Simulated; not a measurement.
# CHGaP (quartet): trial inputs and their diagnosis at a displaced geometry (v2), part 2 of 2

Gaussian basis; the settings change from run to run. Earlier steps stand in the parts before.

### 3 Input 2

in.yaml reads:

```yaml
crystal:
  periodic: [false, false, false]
  atoms:
    - {symbol: C, position_ang: [0.125174, -0.025104, 2.369086]}
    - {symbol: Ga, position_ang: [-0.039700, 0.036228, 0.462174]}
    - {symbol: P, position_ang: [0.036921, -0.112822, -1.896733]}
    - {symbol: H, position_ang: [0.120029, 1.260084, -1.914377]}
basis:
  gaussian: {orbitals: 6-31G}
correlation: {active_space: {window: {electrons: 5, orbitals: 5}}}
magnetization: {spin_polarized: true, initial_magnetization: 3}
```

Started as:

```
$ dft run in.yaml --threads 1 --pin off --events-out ev --progress --plain --max-ram 2393MiB
```

The program printed:

```text
Error: invalid value for `correlation.active_space`: it starts from restricted Hartree–Fock orbitals; set hamiltonian.xc: hf without magnetization.spin_polarized
```

It took 0.03 s on 1 thread of Intel Xeon at 2.50GHz, shared host.

**Diagnosis.** The run was refused. An active space is asked on unrestricted orbitals. Fix: drop spin_polarized: true.

### 4 How the runs ended

The summary covers parts 1 to 2.

```tsv
input	level	ended	cause	time
1	CCSDT on UHF/STO-3G	not converged	not converged in 300 cycles: update norm 1.931e-4, energy change -2.296e-5 eV	54 s
2	CASSCF(5,5)/6-31G	refused	an active space is asked on unrestricted orbitals	0.03 s
```

1 not converged, 1 refused.
